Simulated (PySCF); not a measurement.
# [Ra(H2O)6]2+: forces at shaken geometries

Aim: move all atoms of relaxed [Ra(H2O)6]2+ at random and read energies and forces. The species was built from a template and needn't be a known compound.

Method: PBE, Ra CRENBL with ECP78, O def2-SVP, H def2-SVP; scalar-relativistic core potentials, no spin–orbit coupling; program: PySCF 2.14.0.

3 further runs of the same task are left out: 2 for a known fault of the program, 1 that didn't finish.

## Step 1: Starting geometry

19 atoms, charge 2, spin multiplicity 1.

Bond lengths: Ra1–O2 2.827 Å, Ra1–O5 2.827 Å, Ra1–O8 2.827 Å, Ra1–O11 2.827 Å, Ra1–O14 2.827 Å, Ra1–O17 2.827 Å, O2–H3 0.979 Å, O2–H4 0.979 Å, O5–H6 0.979 Å, O5–H7 0.979 Å, O8–H9 0.979 Å, O8–H10 0.979 Å, O11–H12 0.979 Å, O11–H13 0.979 Å, O14–H15 0.979 Å, O14–H16 0.979 Å, O17–H18 0.979 Å, O17–H19 0.979 Å. Angles: O2–Ra1–O5 180.0°, O2–Ra1–O8 90.0°, O2–Ra1–O11 90.0°, O2–Ra1–O14 90.0°, O2–Ra1–O17 90.0°, O5–Ra1–O8 90.0°, O5–Ra1–O11 90.0°, O5–Ra1–O14 90.0°, O5–Ra1–O17 90.0°, O8–Ra1–O11 90.0°, O8–Ra1–O14 180.0°, O8–Ra1–O17 90.0°, O11–Ra1–O14 90.0°, O11–Ra1–O17 180.0°, O14–Ra1–O17 90.0°, Ra1–O2–H3 128.5°, Ra1–O2–H4 128.5°, H3–O2–H4 103.1° and more.

As a file:

```xyz
19
H12O6Ra
Ra    0.00000    0.00000    0.00000
O     0.00700   -0.00128    2.82744
H     0.77477   -0.01430    3.43431
H    -0.75776    0.01119    3.43811
O    -0.00700    0.00128   -2.82744
H     0.75782    0.01051   -3.43810
H    -0.77482   -0.00739   -3.43431
O     2.82649   -0.00700   -0.00700
H     3.43343   -0.77477    0.01066
H     3.43713    0.75777   -0.02766
O     0.00700    2.82696    0.00126
H     0.00258    3.43538    0.76785
H     0.01444    3.43604   -0.76478
O    -2.82649    0.00700    0.00700
H    -3.43334    0.77475    0.02835
H    -3.43723   -0.75775   -0.01134
O    -0.00700   -2.82696   -0.00126
H     0.00121   -3.43607    0.76474
H    -0.01823   -3.43534   -0.76781
```

Formal oxidation states: Ra +2. An earlier session relaxed this geometry at PBE, Ra CRENBL with ECP78, O def2-SVP, H def2-SVP (singlet, point group T).

Its energy there is -481.501330 Eh.

## Step 2: Atoms moved at random, σ = 0.1 Å

The input, run.py (the lines that set the calculation):

```python
mol = gto.M(atom='''
Ra    -0.01023    -0.07349     0.18491
O      0.10323     0.07754     2.77559
H      0.80007     0.00619     3.58975
H     -0.72767    -0.01455     3.28139
O      0.09579    -0.04613    -2.80405
H      0.86929     0.10434    -3.20521
H     -0.86897     0.08779    -3.60967
O      2.85418    -0.07320    -0.12021
H      3.48585    -0.84550     0.11601
H      3.33361     0.95460    -0.19505
O     -0.00267     2.83524    -0.08844
H     -0.04080     3.41747     0.90908
H      0.00463     3.42156    -0.91054
O     -2.72227    -0.11347    -0.05451
H     -3.54540     0.84017     0.21391
H     -3.50596    -0.77037     0.01488
O     -0.00214    -2.90749    -0.07146
H     -0.16336    -3.57425     0.67819
H      0.04281    -3.32643    -0.70457''',
    basis={'Ra': 'CRENBL', 'O': 'def2-SVP', 'H': 'def2-SVP'},
    ecp={'Ra': 'CRENBL'},
    charge=2, spin=0)
mf = dft.RKS(mol, xc='PBE')
mf.grids.atom_grid = (50, 194)
mf = mf.density_fit()  # fitting sets: Ra AutoAux, O def2-universal-JKFIT, H def2-universal-JKFIT
mf.conv_tol = 1e-08; mf.max_cycle = 55
mf.kernel(dm0)  # dm0: the density of the relaxed state
```

Command:

```bash
OMP_NUM_THREADS=4 python run.py
```

The log of the run:

```text
init E= -480.617870122372
  HOMO = -0.610867622681106  LUMO = -0.488540258395791  gap/eV = 3.32870
cycle= 1 E= -481.187424854662  delta_E= -0.57  |g|= 0.615  |ddm|= 1.27
  HOMO = -0.423050030733762  LUMO = -0.298945240191379  gap/eV = 3.37706
cycle= 2 E= -480.936977290075  delta_E= 0.25  |g|= 1.28  |ddm|= 1.93
  HOMO = -0.509621353055559  LUMO = -0.327200019123406  gap/eV = 4.96394
cycle= 3 E= -481.259576813092  delta_E= -0.323  |g|= 0.15  |ddm|= 1.39
  HOMO = -0.505755636560217  LUMO = -0.329084912478486  gap/eV = 4.80746
cycle= 4 E= -481.263520677315  delta_E= -0.00394  |g|= 0.0711  |ddm|= 0.163
  HOMO = -0.504688624623191  LUMO = -0.331027009905942  gap/eV = 4.72557
cycle= 5 E= -481.2644912084  delta_E= -0.000971  |g|= 0.0124  |ddm|= 0.068
  HOMO = -0.505747704016517  LUMO = -0.330789264190862  gap/eV = 4.76086
cycle= 6 E= -481.264519444244  delta_E= -2.82e-05  |g|= 0.00478  |ddm|= 0.0161
  HOMO = -0.505311165176568  LUMO = -0.330902450380329  gap/eV = 4.74590
cycle= 7 E= -481.264523650794  delta_E= -4.21e-06  |g|= 0.00167  |ddm|= 0.0052
  HOMO = -0.505469970522462  LUMO = -0.330926942718307  gap/eV = 4.74956
cycle= 8 E= -481.264524172042  delta_E= -5.21e-07  |g|= 0.000312  |ddm|= 0.00208
  HOMO = -0.505444879430767  LUMO = -0.330934455525611  gap/eV = 4.74867
cycle= 9 E= -481.264524186871  delta_E= -1.48e-08  |g|= 0.000182  |ddm|= 0.000467
  HOMO = -0.505465461495246  LUMO = -0.330935923191202  gap/eV = 4.74919
cycle= 10 E= -481.264524193314  delta_E= -6.44e-09  |g|= 4.1e-05  |ddm|= 0.000174
  HOMO = -0.505461752576431  LUMO = -0.330937971235972  gap/eV = 4.74903
Extra cycle  E= -481.26452419255  delta_E= 7.63e-10  |g|= 7.59e-05  |ddm|= 0.000103
converged SCF energy = -481.26452419255
```

Run time: 8.9 s. Hardware: 4 threads of Arm Neoverse V1, shared host.

Result: E = -481.264524 Eh (+6.444 eV from the relaxed state), HOMO -13.75 eV, LUMO -9.01 eV, Mulliken charge on Ra1 +1.04 e, largest force component 21.140 eV/Å. 

```
atom      Fx       Fy  Fz (eV/Å)
 Ra1   0.453    0.135     -1.537
  O2   2.096   -0.305      3.445
  H3  -1.853    0.286     -2.546
  H4  -0.290    0.051      0.122
  O5  -9.910   -0.602      0.718
  H6   5.135    1.138     -3.683
  H7   4.800   -0.532      3.283
  O8   1.462    2.558      0.127
  H9  -0.484    2.115     -0.525
 H10  -1.115   -4.627      0.444
 O11  -0.122    1.610      3.136
 H12   0.180   -1.715     -4.712
 H13  -0.056   -0.127      1.670
 O14  -5.633    3.086      1.578
 H15   3.749   -3.617     -1.219
 H16   1.599    0.539     -0.329
 O17  -1.766   11.902     21.140
 H18   0.307    1.119     -1.249
 H19   1.449  -13.015    -19.863
```

## Step 3: Atoms moved at random, σ = 0.06 Å

The input, run.py (the lines that set the calculation):

```python
mol = gto.M(atom='''
Ra    -0.03664    -0.00146    -0.07895
O     -0.09394    -0.04492     2.83717
H      0.74457    -0.05111     3.39994
H     -0.71353     0.04013     3.40536
O      0.15363    -0.01539    -2.82169
H      0.68483     0.08225    -3.43351
H     -0.74257    -0.05737    -3.41593
O      2.78342    -0.01601     0.09988
H      3.36610    -0.70961    -0.02449
H      3.43784     0.78450    -0.05204
O      0.02122     2.86543    -0.00717
H      0.02223     3.43905     0.70956
H      0.10192     3.55433    -0.68814
O     -2.76752     0.02090    -0.00399
H     -3.44507     0.75657     0.05267
H     -3.51863    -0.79327    -0.01904
O      0.00661    -2.91135    -0.02987
H     -0.00962    -3.40351     0.77612
H      0.00514    -3.53914    -0.70588''',
    basis={'Ra': 'CRENBL', 'O': 'def2-SVP', 'H': 'def2-SVP'},
    ecp={'Ra': 'CRENBL'},
    charge=2, spin=0)
mf = dft.RKS(mol, xc='PBE')
mf.grids.atom_grid = (50, 194)
mf = mf.density_fit()  # fitting sets: Ra AutoAux, O def2-universal-JKFIT, H def2-universal-JKFIT
mf.conv_tol = 1e-08; mf.max_cycle = 55
mf.kernel(dm0)  # dm0: the density of the relaxed state
```

Command:

```bash
OMP_NUM_THREADS=4 python run.py
```

The log of the run:

```text
init E= -481.453605073435
  HOMO = -0.51903738411851  LUMO = -0.309901478443276  gap/eV = 5.69088
cycle= 1 E= -481.396827182078  delta_E= 0.0568  |g|= 0.181  |ddm|= 0.703
  HOMO = -0.505537295764178  LUMO = -0.297142754119363  gap/eV = 5.67070
cycle= 2 E= -481.38969939119  delta_E= 0.00713  |g|= 0.269  |ddm|= 0.423
  HOMO = -0.534825342998457  LUMO = -0.300321366956759  gap/eV = 6.38118
cycle= 3 E= -481.402656137482  delta_E= -0.013  |g|= 0.0618  |ddm|= 0.254
  HOMO = -0.534227674359859  LUMO = -0.300317883958172  gap/eV = 6.36501
cycle= 4 E= -481.403365401256  delta_E= -0.000709  |g|= 0.00992  |ddm|= 0.051
  HOMO = -0.535024416124646  LUMO = -0.300437638906068  gap/eV = 6.38343
cycle= 5 E= -481.403381775883  delta_E= -1.64e-05  |g|= 0.0032  |ddm|= 0.0104
  HOMO = -0.534750695699145  LUMO = -0.300423645369488  gap/eV = 6.37636
cycle= 6 E= -481.403383663552  delta_E= -1.89e-06  |g|= 0.000429  |ddm|= 0.00349
  HOMO = -0.53473100647848  LUMO = -0.30042343525988  gap/eV = 6.37583
cycle= 7 E= -481.403383700601  delta_E= -3.7e-08  |g|= 0.000172  |ddm|= 0.000531
  HOMO = -0.534737713115942  LUMO = -0.300424866870838  gap/eV = 6.37598
cycle= 8 E= -481.403383705869  delta_E= -5.27e-09  |g|= 3.81e-05  |ddm|= 0.000215
  HOMO = -0.534736231767189  LUMO = -0.300424196166155  gap/eV = 6.37596
Extra cycle  E= -481.403383705359  delta_E= 5.1e-10  |g|= 6.54e-05  |ddm|= 0.000111
converged SCF energy = -481.403383705359
```

Run time: 8.2 s. Hardware: 4 threads of Arm Neoverse V1, shared host.

Read off: E = -481.403384 Eh (+2.665 eV from the relaxed state), HOMO -14.55 eV, LUMO -8.17 eV, Mulliken charge on Ra1 +1.07 e, largest force component 12.339 eV/Å. 

```
atom       Fx      Fy  Fz (eV/Å)
 Ra1    0.247  -0.102      0.429
  O2    8.908  -0.981     -6.252
  H3   -1.122  -0.022     -0.823
  H4   -7.744   1.013      6.899
  O5  -12.339  -1.738      8.044
  H6    9.825   1.688    -10.328
  H7    2.459   0.059      2.039
  O8   -0.595   4.933     -0.081
  H9    2.334  -3.229     -0.412
 H10   -1.712  -1.705      0.476
 O11    0.053  -1.761     -2.541
 H12   -0.070   1.801      3.438
 H13    0.020  -0.134     -0.892
 O14   -4.003  -2.239     -0.021
 H15    0.862  -0.282     -0.038
 H16    2.883   2.526      0.044
 O17   -0.002   3.393      0.884
 H18   -0.023  -1.012      1.455
 H19    0.017  -2.207     -2.321
```

## Step 4: Atoms moved at random, σ = 0.06 Å

The input, run.py (the lines that set the calculation):

```python
mol = gto.M(atom='''
Ra    -0.06893     0.02095    -0.01962
O     -0.02848     0.00030     2.91897
H      0.77549    -0.01935     3.38239
H     -0.73948     0.09361     3.56392
O      0.02537    -0.07180    -2.86120
H      0.68843     0.07826    -3.44735
H     -0.80599    -0.09858    -3.48476
O      2.74710    -0.05525    -0.07408
H      3.43797    -0.69826    -0.05103
H      3.47693     0.90192    -0.10139
O      0.05366     2.77949     0.04322
H     -0.01037     3.41840     0.72372
H     -0.02541     3.49014    -0.76230
O     -2.80084     0.00122     0.06642
H     -3.41790     0.66827    -0.10659
H     -3.37480    -0.76918     0.07739
O      0.08266    -2.86437     0.02750
H      0.02333    -3.43916     0.78317
H     -0.03875    -3.43663    -0.67837''',
    basis={'Ra': 'CRENBL', 'O': 'def2-SVP', 'H': 'def2-SVP'},
    ecp={'Ra': 'CRENBL'},
    charge=2, spin=0)
mf = dft.RKS(mol, xc='PBE')
mf.grids.atom_grid = (50, 194)
mf = mf.density_fit()  # fitting sets: Ra AutoAux, O def2-universal-JKFIT, H def2-universal-JKFIT
mf.conv_tol = 1e-08; mf.max_cycle = 55
mf.kernel(dm0)  # dm0: the density of the relaxed state
```

Command:

```bash
OMP_NUM_THREADS=4 python run.py
```

The log of the run:

```text
init E= -481.387445065397
  HOMO = -0.529031890925397  LUMO = -0.346075873394074  gap/eV = 4.97849
cycle= 1 E= -481.428652956874  delta_E= -0.0412  |g|= 0.217  |ddm|= 0.705
  HOMO = -0.478749984090271  LUMO = -0.297558216404983  gap/eV = 4.93048
cycle= 2 E= -481.413808452907  delta_E= 0.0148  |g|= 0.357  |ddm|= 0.59
  HOMO = -0.530455433767613  LUMO = -0.303754677640391  gap/eV = 6.16884
cycle= 3 E= -481.437159001993  delta_E= -0.0234  |g|= 0.0729  |ddm|= 0.351
  HOMO = -0.526798823364135  LUMO = -0.30460763337134  gap/eV = 6.04613
cycle= 4 E= -481.438221759512  delta_E= -0.00106  |g|= 0.0125  |ddm|= 0.0633
  HOMO = -0.527984512436696  LUMO = -0.304758959914711  gap/eV = 6.07428
cycle= 5 E= -481.438249349815  delta_E= -2.76e-05  |g|= 0.0044  |ddm|= 0.0128
  HOMO = -0.52798768021031  LUMO = -0.304781724473333  gap/eV = 6.07374
cycle= 6 E= -481.43825290825  delta_E= -3.56e-06  |g|= 0.000787  |ddm|= 0.00489
  HOMO = -0.52800123294626  LUMO = -0.304787710740491  gap/eV = 6.07395
cycle= 7 E= -481.438253023972  delta_E= -1.16e-07  |g|= 0.00031  |ddm|= 0.000906
  HOMO = -0.527996852303495  LUMO = -0.304790997677994  gap/eV = 6.07374
cycle= 8 E= -481.438253041084  delta_E= -1.71e-08  |g|= 6.09e-05  |ddm|= 0.000367
  HOMO = -0.527997936371286  LUMO = -0.304791003562027  gap/eV = 6.07377
cycle= 9 E= -481.438253041857  delta_E= -7.73e-10  |g|= 1.23e-05  |ddm|= 6.99e-05
  HOMO = -0.528000801585986  LUMO = -0.304791443213901  gap/eV = 6.07384
Extra cycle  E= -481.43825304182  delta_E= 3.68e-11  |g|= 1.88e-05  |ddm|= 3.23e-05
converged SCF energy = -481.43825304182
```

Run time: 8.7 s. Hardware: 4 threads of Arm Neoverse V1, shared host.

It gives: E = -481.438253 Eh (+1.716 eV from the relaxed state), HOMO -14.37 eV, LUMO -8.29 eV, Mulliken charge on Ra1 +1.06 e, largest force component 5.890 eV/Å. 

```
atom      Fx      Fy  Fz (eV/Å)
 Ra1   0.462  -0.334      0.206
  O2  -1.938   0.029     -2.434
  H3   2.234  -0.057      1.665
  H4  -0.265   0.036      0.546
  O5  -5.890  -0.785      1.888
  H6   3.995   0.805     -3.306
  H7   1.847  -0.001      1.455
  O8   1.973   5.604     -0.139
  H9   1.258  -1.647      0.039
 H10  -3.258  -3.924      0.113
 O11  -0.235   1.269     -4.370
 H12  -0.091   1.363      2.321
 H13   0.312  -2.446      2.038
 O14   1.955  -1.589      0.352
 H15  -1.920   2.560     -0.515
 H16  -0.395  -0.992      0.141
 O17   0.338   3.084      1.717
 H18   0.001  -0.765      1.227
 H19  -0.382  -2.210     -2.943
```

## Step 5: The displacements side by side

| σ (Å) | energy rise (eV) | harmonic estimate −½ F·u (eV) | largest force component (eV/Å) |
| --- | --- | --- | --- |
| 0.1 | 6.444 | 6.293 | 21.14 |
| 0.06 | 2.665 | 2.737 | 12.34 |
| 0.06 | 1.716 | 1.457 | 5.89 |

Every displacement raises the energy. For a harmonic well the rise equals −½ F·u; the two differ by at most 15 % here (a move with σ = 0.06 Å), from anharmonicity, the grid and the small forces left at the relaxed point. The bases are small and lack diffuse functions. Spin–orbit coupling is left out.
